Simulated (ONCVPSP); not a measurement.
# An ONCV potential for Cu, from input to tests

Task: generate the file, and judge it by its errors in other configurations, its logarithmic derivatives, its ghosts and its cutoff.

Program: ONCVPSP 4.0.1. Reference atom: PBE, scalar-relativistic, spherical and spin-unpolarised. All values are calculated.

**1. The design**

The settings as typed:

* element: copper (Cu, Z = 29)
* type: optimised norm-conserving Vanderbilt (ONCV)
* frozen core: [Ne]
* valence charge: 19
* reference configuration: 3s2 3p6 3d10 4s0.5 (charge +0.5)
* partial waves: 3s+4s: rc 1.38 bohr, ncon 4, nbas 9, qcut 10 1/bohr, 2 projectors; 3p: rc 1.10 bohr, ncon 4, nbas 8, qcut 15.4 1/bohr, 2 projectors, debl 0.8 Ha; 3d: rc 0.75 bohr, ncon 4, nbas 9, qcut 12.4 1/bohr, 2 projectors, debl 1.1 Ha
* local potential: polynomial inside 0.70 bohr (lpopt 5, dvloc0 6 Ha)
* core correction: not asked for

The nodes and maxima of the atom's own shells, from an earlier all-electron run, set the scale for the radii.

All-electron outer shells of the reference configuration (PBE, scalar-relativistic, ld1.x):

| shell | level (eV) | outermost node (bohr) | outermost maximum (bohr) |
| --- | --- | --- | --- |
| 2p | -920.96 | – | 0.16 |
| 3s | -118.78 | 0.29 | 0.61 |
| 3p | -76.24 | 0.26 | 0.62 |
| 3d | -9.13 | – | 0.60 |
| 4s | -8.10 | 0.89 | 2.19 |
| 4p | -3.42 | 0.97 | 3.10 |

**2. Generation**

The input, Cu.dat:

```
# ATOM AND REFERENCE CONFIGURATION
# atsym  z   nc   nv     iexc    psfile
  Cu 29.00    3    4        4      upf
#
#   n    l    f
    1    0    2.00
    2    0    2.00
    2    1    6.00
    3    0    2.00
    3    1    6.00
    3    2   10.00
    4    0    0.50
#
# PSEUDOPOTENTIAL AND OPTIMIZATION
# lmax
    2
#
#   l,   rc,      ep,       ncon, nbas, qcut
    0    1.38    0.00    4    9   10.00
    1    1.10    0.00    4    8   15.40
    2    0.75    0.00    4    9   12.40
#
# LOCAL POTENTIAL
# lloc, lpopt,  rc(5),   dvloc0
    4    5    0.70    6.00
#
# VANDERBILT-KLEINMAN-BYLANDER PROJECTORs
# l, nproj, debl
    0    2    3.40
    1    2    0.80
    2    2    1.10
#
# MODEL CORE CHARGE
# icmod, fcfact, rcfact
    0    0.00    0.00
#
# LOG DERIVATIVE ANALYSIS
# epsh1, epsh2, depsh
   -6.00    5.00    0.04
#
# OUTPUT GRID
# rlmax, drl
    6.00    0.01
#
# TEST CONFIGURATIONS
# ncnf
    4
# nvcnf
#   n    l    f
    4
    3    0    2.00
    3    1    6.00
    3    2   10.00
    4    0    1.00
#
    4
    3    0    2.00
    3    1    6.00
    3    2   10.00
    4    0    0.00
#
    4
    3    0    2.00
    3    1    6.00
    3    2    9.00
    4    0    0.00
#
    5
    3    0    2.00
    3    1    6.00
    3    2   10.00
    4    0    0.00
    4    1    1.00
#
```

Command:

```bash
oncvpsp.x < Cu.dat > Cu.out
```

What the program wrote to Cu.out (without the consistency checks and plot data):

```text
ONCVPSP  (Optimized Norm-Conservinng Vanderbilt PSeudopotential)
scalar-relativistic version 4.0.1

#   n    l    f        energy (Ha)
    1    0    2.00    -3.2542464E+02
    2    0    2.00    -3.9191067E+01
    2    1    6.00    -3.3844494E+01
    3    0    2.00    -4.3652712E+00
    3    1    6.00    -2.8018009E+00
    3    2   10.00    -3.3555824E-01
    4    0    0.50    -2.9759291E-01

Reference configufation results
  iterations    36
  all-electron total energy (Ha)   -1.65473295D+03

Begin loop to  construct optimized pseudo wave functions
and semi-local pseudopoentials for all angular momenta

Calculating optimized projector #   1

 for l=   0

    Fraction of norm inside rc  0.979364
    Optimizing pswf for qcut=  10.01 a_B^-1,  ecut=  50.08 Ha
    Residual kinetic energy error=  6.25D-08 Ha

    Energy error per electron        Cutoff
         Ha          eV             Ha
         0.01000     0.27211       12.60
         0.00100     0.02721       18.80
         0.00010     0.00272       33.33
         0.00001     0.00027       39.97

Calculating optimized projector #   2

 for l=   0

    Fraction of norm inside rc  0.062375
    Optimizing pswf for qcut=  10.01 a_B^-1,  ecut=  50.08 Ha
    Residual kinetic energy error=  1.81D-07 Ha

    Energy error per electron        Cutoff
         Ha          eV             Ha
         0.01000     0.27211        8.99
         0.00100     0.02721       14.45
         0.00010     0.00272       32.54
         0.00001     0.00027       40.40

WARNING wellstate: negative energy specified for n= 4 l=  1
WARNING scattering state with energy  0.25000000
WARNING will be used for the first projector

   Wellstate for l =  1  n =  4
     eigenvalue =   0.2500
     asymptotic potential =   0.7500
     half-point radius =  2.6600

Calculating optimized projector #   1

 for l=   1

    Fraction of norm inside rc  0.874437
    Optimizing pswf for qcut=  15.41 a_B^-1,  ecut= 118.72 Ha
    Residual kinetic energy error=  1.16D-08 Ha

    Energy error per electron        Cutoff
         Ha          eV             Ha
         0.01000     0.27211       37.45
         0.00100     0.02721       48.53
         0.00010     0.00272       58.65
         0.00001     0.00027       67.82

Calculating optimized projector #   2

 for l=   1

    Fraction of norm inside rc  0.045360
    Optimizing pswf for qcut=  15.41 a_B^-1,  ecut= 118.72 Ha
    Residual kinetic energy error=  7.75D-10 Ha

    Energy error per electron        Cutoff
         Ha          eV             Ha
         0.01000     0.27211       27.55
         0.00100     0.02721       38.71
         0.00010     0.00272       48.52
         0.00001     0.00027       56.60

   Wellstate for l =  2  n =  4
     eigenvalue =   0.7644
     asymptotic potential =   1.2644
     half-point radius =  3.2707

Calculating optimized projector #   1

 for l=   2

    Fraction of norm inside rc  0.410334
    Optimizing pswf for qcut=  12.41 a_B^-1,  ecut=  77.02 Ha
    Residual kinetic energy error=  3.54D-02 Ha

    Energy error per electron        Cutoff
         Ha          eV             Ha
         0.01000     0.27211      151.32
         0.00100     0.02721      518.32
         0.00010     0.00272      596.88
         0.00001     0.00027      913.49

Calculating optimized projector #   2

 for l=   2

    Fraction of norm inside rc  0.066213
    Optimizing pswf for qcut=  12.41 a_B^-1,  ecut=  77.02 Ha
    Residual kinetic energy error=  7.18D-03 Ha

    Energy error per electron        Cutoff
         Ha          eV             Ha
         0.01000     0.27211       73.76
         0.00100     0.02721      152.70
         0.00010     0.00272      650.48
         0.00001     0.00027      747.36

Construct Vanderbilt / Kleinmman-Bylander projectors

B matrix Hermiticity error, ll=   0
   1   2    4.5000E-04

  Orthonormal projector coefficients  1.4219E+01  2.3428E+00

B matrix Hermiticity error, ll=   1
   1   2    3.9889E-04

  Orthonormal projector coefficients  6.3917E+00  9.5985E-01

B matrix Hermiticity error, ll=   2
   1   2    1.3238E-04

  Orthonormal projector coefficients -1.9703E+02 -1.2931E+01

Pseudoatom total energy -197.147339

Diagnostic tests using Vanderbilt-Kleinman-Bylander pseudopotentials
  1 or more projectors used as specified by nproj input data

   l    rcore       rmatch      e in        delta e   norm test  slope test

   0   1.3853503   1.4274125  -4.3652712   0.0000068   1.0002463   1.0002162
   0   1.3853503   1.4274125  -0.2975929   0.0000032   1.0000292   1.0000220

   1   1.1036626   1.1371722  -2.8018009   0.0000035   1.0001976   1.0002185
   1   1.1036626   1.1371722   0.2500000   0.0000670   1.0004203   1.0004203

   2   0.7526024   0.7754530  -0.3355582   0.0000469   1.0001631   1.0001319
   2   0.7526024   0.7754530   0.7644418   0.0000196   1.0003897   1.0003897

 Testing for bound ghosts
   n   l    E NL Schr. Eq   E Basis Diag.   E Cutoff

   1   0       -4.365264       -4.365259    183.03
   2   0       -0.297590       -0.205973    183.03

   2   1       -2.801797       -2.801713    249.13

   3   2       -0.335511       -0.243466    780.97

 Testing for highly-localized positive-energy ghosts
       l    <radius>/rc     E Basis Diag.   E Cutoff

       2        0.286778      394.486053    780.97  WARNING - GHOST(+)

Test configuration 0

   n   l     f        eae           eps        diff
   1   0  2.0000 -325.42463590
   2   0  2.0000  -39.19106666
   2   1  6.0000  -33.84449351
   3   0  2.0000   -4.36527124   -4.36526443    6.81D-06
   3   1  6.0000   -2.80180085   -2.80179739    3.46D-06
   3   2 10.0000   -0.33555824   -0.33551134    4.69D-05
   4   0  0.5000   -0.29759291   -0.29758968    3.23D-06

    Total energies and differences
      AE_ref= -1.65473295D+03  AE_tst= -1.65473295D+03  dif=  0.00D+00
      PS_ref= -1.97147339D+02  PS_tst= -1.97147339D+02  dif=  9.12D-12
      PSP excitation error= -9.12D-12

Test configuration 1

psatom: WARNING lschvkbb convergence error n,l,iter=   3   2  43
ea(ii),et,emin,emax -2.255394E-01 -2.029855E-01 -2.029855E-01 -2.029855E-01
run_config: WARNING for fully non-local PS atom, stg. 1
 WARNING no output for configuration 2

Test configuration 2

   n   l     f        eae           eps        diff
   1   0  2.0000 -325.59186900
   2   0  2.0000  -39.35290449
   2   1  6.0000  -34.00678728
   3   0  2.0000   -4.53200588   -4.53143284    5.73D-04
   3   1  6.0000   -2.96913099   -2.96891409    2.17D-04
   3   2 10.0000   -0.50194273   -0.50189529    4.74D-05

    Total energies and differences
      AE_ref= -1.65473295D+03  AE_tst= -1.65454971D+03  dif=  1.83D-01
      PS_ref= -1.97147339D+02  PS_tst= -1.96964102D+02  dif=  1.83D-01
      PSP excitation error=  1.16D-06

Test configuration 3

   n   l     f        eae           eps        diff
   1   0  2.0000 -326.21755518
   2   0  2.0000  -39.99094519
   2   1  6.0000  -34.64342349
   3   0  2.0000   -5.15541721   -5.15593469   -5.17D-04
   3   1  6.0000   -3.58743895   -3.58763792   -1.99D-04
   3   2  9.0000   -1.08881248   -1.08873420    7.83D-05

    Total energies and differences
      AE_ref= -1.65473295D+03  AE_tst= -1.65376575D+03  dif=  9.67D-01
      PS_ref= -1.97147339D+02  PS_tst= -1.96180145D+02  dif=  9.67D-01
      PSP excitation error= -1.10D-06

Test configuration 4

   n   l     f        eae           eps        diff
   1   0  2.0000 -325.35257577
   2   0  2.0000  -39.11764987
   2   1  6.0000  -33.77112875
   3   0  2.0000   -4.29346797   -4.29329024    1.78D-04
   3   1  6.0000   -2.73003682   -2.72999274    4.41D-05
   3   2 10.0000   -0.26287165   -0.26282864    4.30D-05
   4   1  1.0000   -0.06302347   -0.06301998    3.48D-06

    Total energies and differences
      AE_ref= -1.65473295D+03  AE_tst= -1.65469714D+03  dif=  3.58D-02
      PS_ref= -1.97147339D+02  PS_tst= -1.97111519D+02  dif=  3.58D-02
      PSP excitation error= -1.30D-05
```

It took 3.6 s on 1 thread, shared host.

The projector energies used in the p channel were -2.802, 0.250 Ha; the program set a typed value aside.

Partial waves on a coarse radial grid (AE all-electron, PS pseudo):

```csv
r (bohr),3d AE,3d PS,3p AE,3p PS
0.069,0.0443,0.0113,-0.4737,0.0442
0.138,0.2011,0.0758,-0.6414,0.1690
0.207,0.4071,0.2156,-0.3519,0.3535
0.276,0.6021,0.4328,0.1095,0.5686
0.345,0.7580,0.6758,0.5483,0.7827
0.414,0.8682,0.8790,0.8838,0.9687
0.483,0.9361,1.0185,1.1010,1.1077
0.552,0.9685,1.0604,1.2126,1.1907
0.621,0.9742,1.0136,1.2440,1.2193
0.690,0.9608,0.9640,1.2183,1.2006
0.759,0.9348,0.9346,1.1563,1.1464
0.828,0.9008,0.9007,1.0732,1.0687
0.897,0.8623,0.8622,0.9799,0.9782
0.966,0.8217,0.8216,0.8838,0.8833
1.035,0.7804,0.7803,0.7896,0.7894
1.104,0.7396,0.7395,0.7004,0.7003
1.173,0.7000,0.6999,0.6177,0.6175
1.242,0.6618,0.6617,0.5422,0.5421
1.311,0.6253,0.6253,0.4741,0.4740
1.380,0.5908,0.5907,0.4134,0.4133
1.449,0.5580,0.5580,0.3595,0.3594
1.518,0.5271,0.5271,0.3119,0.3118
1.587,0.4980,0.4980,0.2702,0.2701
1.656,0.4706,0.4706,0.2337,0.2336
1.725,0.4448,0.4448,0.2018,0.2017
1.794,0.4205,0.4205,0.1741,0.1740
```

**3. Transferability, from the output's test configurations**

1 test gave no usable energy difference (3s2 3p6 3d10 4s1).

Excitation and ionisation energies from 3s2 3p6 3d10 4s0.5, with the error of the potential.

| valence configuration | charge | ΔE all-electron (eV) | error AE − PS (meV) |
| --- | --- | --- | --- |
| 3s2 3p6 3d10 4s0 | +1 | 4.986 | 0.0 |
| 3s2 3p6 3d9 4s0 | +2 | 26.319 | 0.0 |
| 3s2 3p6 3d10 4s0 4p1 | 0 | 0.974 | -0.4 |

**4. Scattering by logarithmic derivatives**

Taken from the files of the generation run. The phase is arctan(r·R′/R) of the radial function R, unwrapped, with energies in Ha. A pole is an energy at which the radial function vanishes at the test radius. The pseudo phase is shifted by a multiple of π to meet the all-electron one at the reference energy. Levels narrower than the energy grid can be missing from the poles. The last column is the largest difference on the grid between −0.5 and +0.5 Ha.

```tsv
channel	radius (bohr)	reference (Ha)	poles AE	poles PS	window around the reference with phases within 0.05 rad (Ha)	largest difference near zero (rad)
s	1.40	-0.30	-4.10	-4.10	the whole range	0.000
p	1.12	-2.80	-1.47	-1.47	the whole range	0.000
d	0.76	-0.34	none	none	the whole range	0.000
```

Phases (rad) along the scan:

```csv
E (Ha),s AE,s PS,p AE,p PS
-5.96,1.178,1.178,0.998,0.998
-5.40,1.048,1.048,0.868,0.868
-4.84,0.351,0.351,0.632,0.632
-4.28,-1.447,-1.447,0.163,0.163
-3.72,-1.703,-1.703,-0.549,-0.549
-3.16,-1.804,-1.804,-1.063,-1.063
-2.60,-1.879,-1.879,-1.326,-1.326
-2.04,-1.956,-1.956,-1.473,-1.473
-1.48,-2.051,-2.051,-1.569,-1.569
-0.92,-2.186,-2.186,-1.641,-1.641
-0.36,-2.401,-2.401,-1.701,-1.701
0.20,-2.765,-2.765,-1.756,-1.756
0.76,-3.300,-3.301,-1.812,-1.812
1.32,-3.798,-3.799,-1.873,-1.873
1.88,-4.112,-4.113,-1.944,-1.944
2.44,-4.295,-4.297,-2.034,-2.034
3.00,-4.411,-4.413,-2.155,-2.155
3.56,-4.489,-4.491,-2.327,-2.327
4.12,-4.546,-4.548,-2.585,-2.585
4.68,-4.590,-4.593,-2.954,-2.954
```

**5. Plane-wave cutoff and ghosts**

Read off the output, the cutoffs (Ha) at which the residual kinetic energy of the hardest occupied pseudo-wave falls to 1 and 0.1 mHa per electron: 518 Ha and 597 Ha.

The program's own ghost test: no bound ghost flagged; GHOST(+) flagged for d at 10734.5 eV.

Cutoff (Ha) at which the first wave of each channel reaches a given error (Ha per electron):

```csv
error,s,p,d
1.0e-02,12.6,37.5,151.3
3.2e-03,14.5,43.1,443.1
1.0e-03,18.8,48.5,518.3
3.2e-04,29.1,53.8,555.1
1.0e-04,33.3,58.7,596.9
3.2e-05,37.1,63.4,727.1
1.0e-05,40.0,67.8,913.5
```

**6. Outcome**

| quantity | value |
| --- | --- |
| cutoffs for 1 and 0.1 mHa per electron, occupied waves | 518 Ha and 597 Ha |
| bound ghosts | none found |
| GHOST(+) flags | d at 10735 eV |
| largest test error (AE − PS) | -0.4 meV, for 3s2 3p6 3d10 4s0 4p1 (1 test unsolved) |
| largest phase difference near zero energy, channels read | 0.000 rad |
| projector energies reset by the program | p: -2.802, 0.250 Ha |

What this shows: By total energies transferability is very good where solved: the largest error is 0.4 meV on 1.0 eV, for 3s2 3p6 3d10 4s0 4p1. Of the tests 1 gave no usable energy difference, which is a warning in itself. It counts as very hard, with 518 Ha needed at the looser tolerance. At the looser tolerance the 3d wave is the slowest; 3p needs 49 Ha. The program's ghost test flags no bound state. Near zero energy the phases of the channels with partial waves agree within 0.001 rad. The program also flags highly localised states, GHOST(+) (d).
